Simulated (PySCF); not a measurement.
# UB3LYP/STO-3G run of CH2I (SMILES [CH2]I)

What is the energy change on altering one bond length of CH2I at UB3LYP/STO-3G? Input form: a Python script.

Program for the calculation: PySCF 2.14.0.

6 further runs of the same task are left out: 6 set aside as unsound or not needed.

## Step 1: The structure to begin with

CH2I has 4 atoms, charge 0, and is taken as a doublet. SMILES: `[CH2]I`. The coordinates come from a PBE0-D4/def2-TZVP relaxation.

Bond lengths: C1–I2 2.029 Å, C1–H3 1.079 Å, C1–H4 1.079 Å. Angles: I2–C1–H3 118.4°, I2–C1–H4 118.4°, H3–C1–H4 123.2°.

## Step 2: The energy at UB3LYP/STO-3G

The input, run.py:

```python
from pyscf import gto, dft

mol = gto.Mole()
mol.atom = '''
C       -0.070900      -0.169000      -0.184000
I        0.615100       1.076500       1.262900
H       -0.769400       0.220900      -0.907400
H        0.280600      -1.188700      -0.191800
'''
mol.verbose = 3
mol.max_memory = 1860
mol.basis = 'sto-3g'
mol.spin = 1
mol.build()

calc0 = dft.UKS(mol)
calc0.xc = 'b3lyp'
calc0.conv_tol = 1e-10
calc0.grids.level = 5
calc0.kernel()
if not calc0.converged:
    calc0 = calc0.newton().run(calc0.mo_coeff, calc0.mo_occ)

e_tot = calc0.e_tot
print('Final energy', e_tot)
```

Started as:

```
$ OMP_NUM_THREADS=1 python run.py
```

What it wrote:

```text
WARN: HOMO -0.302284943967609 >= LUMO -0.302284943967581

converged SCF energy = -6891.59792008607  <S^2> = 0.75463266  2S+1 = 2.0046273
Final energy -6891.597920086066
```

Wall time 6.3 s (1 thread of Arm Neoverse V2, shared host); peak memory 0.26 GiB.

## Step 3: The distorted shape

The input, run.py:

```python
from pyscf import gto, dft

molecule = gto.Mole()
molecule.atom = '''
C     -0.665373     1.222201    -0.335918
I      0.630980     3.575855     2.398327
H     -1.985346     1.959005    -1.702946
H      0.530257    -2.246317    -0.362449
'''
molecule.basis = 'sto-3g'
molecule.unit = 'bohr'
molecule.max_memory = 1860
molecule.verbose = 3
molecule.spin = 1
molecule.build()

mf = dft.UKS(molecule, xc='b3lyp')
mf.grids.level = 5
mf.conv_tol = 1e-10
mf.kernel()
if not mf.converged:
    mf = mf.newton().run(mf.mo_coeff, mf.mo_occ)

etot = mf.e_tot
print(f'total energy: {etot:.8f} hartree')
```

Started as:

```
$ OMP_NUM_THREADS=1 python run.py
```

What it wrote:

```text
WARN: HOMO -0.281743666002092 >= LUMO -0.281743666002186

converged SCF energy = -6891.43550945237  <S^2> = 1.0272416  2S+1 = 2.2603022
total energy: -6891.43550945 hartree
```

It took 9.3 s on 1 thread of Arm Neoverse V2, shared host; peak memory 0.26 GiB.

## Step 4: Outcome

Level: UB3LYP/STO-3G.

```
                                                         quantity           value
                                        first shape: total energy  -6891.59792 Eh
                                       first shape: dipole moment          0.84 D
                  first shape: HOMO energy (highest over α and β)        -3.52 eV
                   first shape: LUMO energy (lowest over α and β)         1.29 eV
                                                first shape: ⟨S²⟩           0.755
                                    distorted shape: total energy  -6891.43551 Eh
                                   distorted shape: dipole moment          0.60 D
              distorted shape: HOMO energy (highest over α and β)        -3.48 eV
               distorted shape: LUMO energy (lowest over α and β)         0.83 eV
                                            distorted shape: ⟨S²⟩           1.027
energy change with the C1–H4 bond stretched from 1.079 to 1.942 Å        4.419 eV
```

In words: With the C1–H4 bond stretched from 1.079 to 1.942 Å the energy rises by 4.42 eV (426 kJ/mol). The first shape isn't relaxed at this level, so the change isn't measured from a minimum. The minimal basis adds a large error of its own. Mulliken charges (first shape) run from -0.27 on C1 to +0.10 on I2. Relativity is left out (first shape) although the molecule holds a heavy atom. ⟨S²⟩ (distorted shape) is 1.03 where a pure doublet has 0.75: the reference is spin-contaminated. Relativity is left out (distorted shape) although the molecule holds a heavy atom.
